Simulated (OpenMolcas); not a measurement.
# Re⁵⁺ among point charges: CASSCF and CASPT2 levels and susceptibility, part 2 of 2

Aim: the splitting of the states of Re⁵⁺ in the field of 3 point charges, its lowest levels with spin-orbit coupling and its magnetic susceptibility.

OpenMolcas 26.06; ANO-RCC-VDZP, DKH2, active space 2 electrons in 5 orbitals (5d), orbitals: per spin and parity. Surroundings: 3 point charges of -1.5 e arranged as a planar triangle (D3h), 1.71 Å from the ion. Earlier steps stand in the parts before.

## (6) CASPT2: IPEA 0.25, imaginary shift 0.1 (closed shells correlated: 4f 5s 5p)

a.inp

```
>>> COPY JOB001 $Project.JobIph
&CASPT2
Multistate=10 1 2 3 4 5 6 7 8 9 10
NoMult
Frozen=23
IPEA=0.25
Imaginary=0.1
MaxIter=60
WThr=0.0 0.3 0.05
PrWF=0.5
NoMix
>>> COPY JOB002 $Project.JobIph
&CASPT2
Multistate=15 1 2 3 4 5 6 7 8 9 10 11 12 13 14 15
NoMult
Frozen=23
IPEA=0.25
Imaginary=0.1
MaxIter=60
WThr=0.0 0.3 0.05
PrWF=0.5
NoMix
```

The log of the run:

```text
Orbital specifications:
      -----------------------

      Symmetry species                           1
                                                 a
      Frozen orbitals                           23
      Inactive orbitals                         11
      Active orbitals                            5
      Secondary orbitals                        29
      Deleted orbitals                           0
      Number of basis functions                 68
Type of calculation                        SS-CASPT2
      Fock operator                              state-specific
      IPEA shift                                 0.25
      Real shift                                 0.00
      Imaginary shift                            0.10
      The input orbitals will be transformed to quasi-canonical
Reference energy:      -16678.4470796880
      E2 (Non-variational):      -0.7067002064
      Shift correction:          -0.0000864780
      E2 (Variational):          -0.7067866844
      Total energy:          -16679.1538663724
      Residual norm:              0.0000002824
      Reference weight:           0.93632
      Contributions to the CASPT2 correlation energy
      Active & Virtual Only:         -0.0026830818
      One Inactive Excited:          -0.0855823997
      Two Inactive Excited:          -0.6184347249
Reference energy:      -16678.4466293828
      E2 (Non-variational):      -0.7094374014
      Shift correction:          -0.0000891037
      E2 (Variational):          -0.7095265051
      Total energy:          -16679.1561558879
      Residual norm:              0.0000004349
      Reference weight:           0.93562
      Contributions to the CASPT2 correlation energy
      Active & Virtual Only:         -0.0034651412
      One Inactive Excited:          -0.0858887034
      Two Inactive Excited:          -0.6200835568
::    CASPT2 Root  1     Total energy: -16679.15386637
::    CASPT2 Root  2     Total energy: -16679.15615589
::    CASPT2 Root  3     Total energy: -16679.15615603
::    CASPT2 Root  4     Total energy: -16679.09846136
::    CASPT2 Root  5     Total energy: -16679.09885451
::    CASPT2 Root  6     Total energy: -16679.08369887
::    CASPT2 Root  7     Total energy: -16679.08349991
::    CASPT2 Root  8     Total energy: -16679.05697364
::    CASPT2 Root  9     Total energy: -16679.05697304
::    CASPT2 Root 10     Total energy: -16678.95797492
Orbital specifications:
      -----------------------

      Symmetry species                           1
                                                 a
      Frozen orbitals                           23
      Inactive orbitals                         11
      Active orbitals                            5
      Secondary orbitals                        29
      Deleted orbitals                           0
      Number of basis functions                 68
Type of calculation                        SS-CASPT2
      Fock operator                              state-specific
      IPEA shift                                 0.25
      Real shift                                 0.00
      Imaginary shift                            0.10
      The input orbitals will be transformed to quasi-canonical
Reference energy:      -16678.4024380566
      E2 (Non-variational):      -0.7111095777
      Shift correction:          -0.0000967943
      E2 (Variational):          -0.7112063719
      Total energy:          -16679.1136444285
      Residual norm:              0.0000006511
      Reference weight:           0.93501
      Contributions to the CASPT2 correlation energy
      Active & Virtual Only:         -0.0055538025
      One Inactive Excited:          -0.0847233277
      Two Inactive Excited:          -0.6208324474
Reference energy:      -16678.3953016908
      E2 (Non-variational):      -0.7124788311
      Shift correction:          -0.0001051415
      E2 (Variational):          -0.7125839726
      Total energy:          -16679.1078856634
      Residual norm:              0.0000007900
      Reference weight:           0.93403
      Contributions to the CASPT2 correlation energy
      Active & Virtual Only:         -0.0062646819
      One Inactive Excited:          -0.0846414376
      Two Inactive Excited:          -0.6215727117
::    CASPT2 Root  1     Total energy: -16679.11364443
::    CASPT2 Root  2     Total energy: -16679.10788566
::    CASPT2 Root  3     Total energy: -16679.10796889
::    CASPT2 Root  4     Total energy: -16679.10716342
::    CASPT2 Root  5     Total energy: -16679.10716352
::    CASPT2 Root  6     Total energy: -16679.06459474
::    CASPT2 Root  7     Total energy: -16679.04701843
::    CASPT2 Root  8     Total energy: -16679.04727183
::    CASPT2 Root  9     Total energy: -16679.03767530
::    CASPT2 Root 10     Total energy: -16679.03767541
::    CASPT2 Root 11     Total energy: -16679.01059179
::    CASPT2 Root 12     Total energy: -16679.01006784
::    CASPT2 Root 13     Total energy: -16678.92767287
::    CASPT2 Root 14     Total energy: -16678.92771316
::    CASPT2 Root 15     Total energy: -16678.88166530
```

This run: 7.5 s of run time, 1 thread of Arm Neoverse V2, shared host.

SS-CASPT2: lowest energy less the reference's lowest, -0.7091 hartree; reference weights 0.927 to 0.936.

Spin-free states, with their symmetry labels:

| state | degeneracy | E (cm-1) | free-ion L (%) |
| --- | --- | --- | --- |
| 3E | 2 | 0 | F (68) |
| 3A2 | 1 | 503 | F (88) |
| 1A1 | 1 | 9330 | G (82) |
| 1E | 2 | 10585 | D (72) |
| 1E | 2 | 10753 | G (83) |
| 3E | 2 | 12619 | F (100) |
| 3A1 | 1 | 15902 | F (100) |
| 3A2 | 1 | 15946 | F (100) |
| 1A1 | 1 | 20095 | D (61) |
| 3E | 2 | 21768 | P (68) |
| 1E | 2 | 23925 | G (72) |
| 1E | 2 | 26003 | D (83) |
| 1A1 | 1 | 31948 | G (100) |
| 1A2 | 1 | 32063 | G (100) |
| 3A2 | 1 | 43496 | P (88) |
| 1E | 2 | 50142 | G (100) |
| 1A1 | 1 | 60244 | S (76) |

With spin-orbit coupling:

```
E (cm-1)  Degeneracy  Label  2S+1               g
       0           1     A1     3                
    3650           2      E     3  0.00 0.00 2.65
    6740           2      E     3  0.00 0.00 4.93
    7420           1     A2     3                
   11930           2      E     3  0.00 0.00 2.79
   12220           1     A1     3                
   15650           2      E     3  0.00 0.00 3.53
   15720           2      E     3  0.00 0.00 0.88
   21130           1     A1     1                
   21190           2      E     3  0.00 0.00 4.07
   22410           1     A2     3                
   22430           1     A1     3                
   23820           2      E     1  0.00 0.00 1.85
   26040           1     A1     3                
   27180           2      E     3  0.00 0.00 3.50
   28430           1     A2     3                
   28440           1     A1     3                
   29030           1     A2     3                
   29240           2      E     3  0.00 0.00 1.74
   30430           2      E     3  0.00 0.00 4.95
   31500           2      E     3  0.00 0.00 9.91
   33090           1     A1     1                
   38940           2      E     1  0.00 0.00 2.13
   39050           2      E     3  0.00 0.00 4.84
```

Powder χT (cm³ K/mol): 0.00 at 2 K, 0.00 at 5 K, 0.00 at 10 K, 0.00 at 20 K, 0.00 at 50 K, 0.01 at 100 K, 0.01 at 150 K, 0.01 at 200 K, 0.02 at 250 K, 0.02 at 300 K.

## (7) The methods side by side

A. CASSCF
B. SS-CASPT2, IPEA 0.25, imaginary shift 0.1 (closed shells correlated: 4f 5s 5p)

| method | ground state | first state of that spin (cm-1) | first gap with spin-orbit (cm-1) | χT at 300 K |
| --- | --- | --- | --- | --- |
| A | 3A2 | 3E 98.83 | 3518.1 | 0.02 |
| B | 3E | 3A2 502.5 | 3652.6 | 0.02 |

## (8) What came out

This closing draws on all 2 parts.

| quantity | value |
| --- | --- |
| method | SS-CASPT2, IPEA 0.25, imaginary shift 0.1 (closed shells correlated: 4f 5s 5p) |
| spin-free ground state | 3E, 2-fold in its orbital part |
| first state of the same spin within the active space | 3A2 at 503 cm⁻¹ |
| lowest level | 1-fold A1 |
| next level | 3652.6 cm⁻¹ |
| χT at 300 K | 0.02 cm³ K/mol |
| effective moment at 300 K | 0.40 μB |

Cost by method:

| method | time of its own steps | time with the reference |
| --- | --- | --- |
| A. CASSCF | 6.2 s | 6.2 s |
| B. SS-CASPT2, IPEA 0.25, imaginary shift 0.1, +4f 5s 5p | 7.5 s | 14 s |

Times are of one thread on a shared host.

**Reading.** The spin-free ground state (3E) comes to 68 % from free-ion F terms and keeps the highest spin of the shell. χT at 300 K is 0.02, against 1.00 cm³ K/mol for the spin alone, so spin-orbit coupling lowers it. CASPT2 does not keep the components of a term degenerate, and the means are used. The field of point charges can differ much from that of real complexes. Point charges carry no covalency, so the field is a model and not that of real ligands.
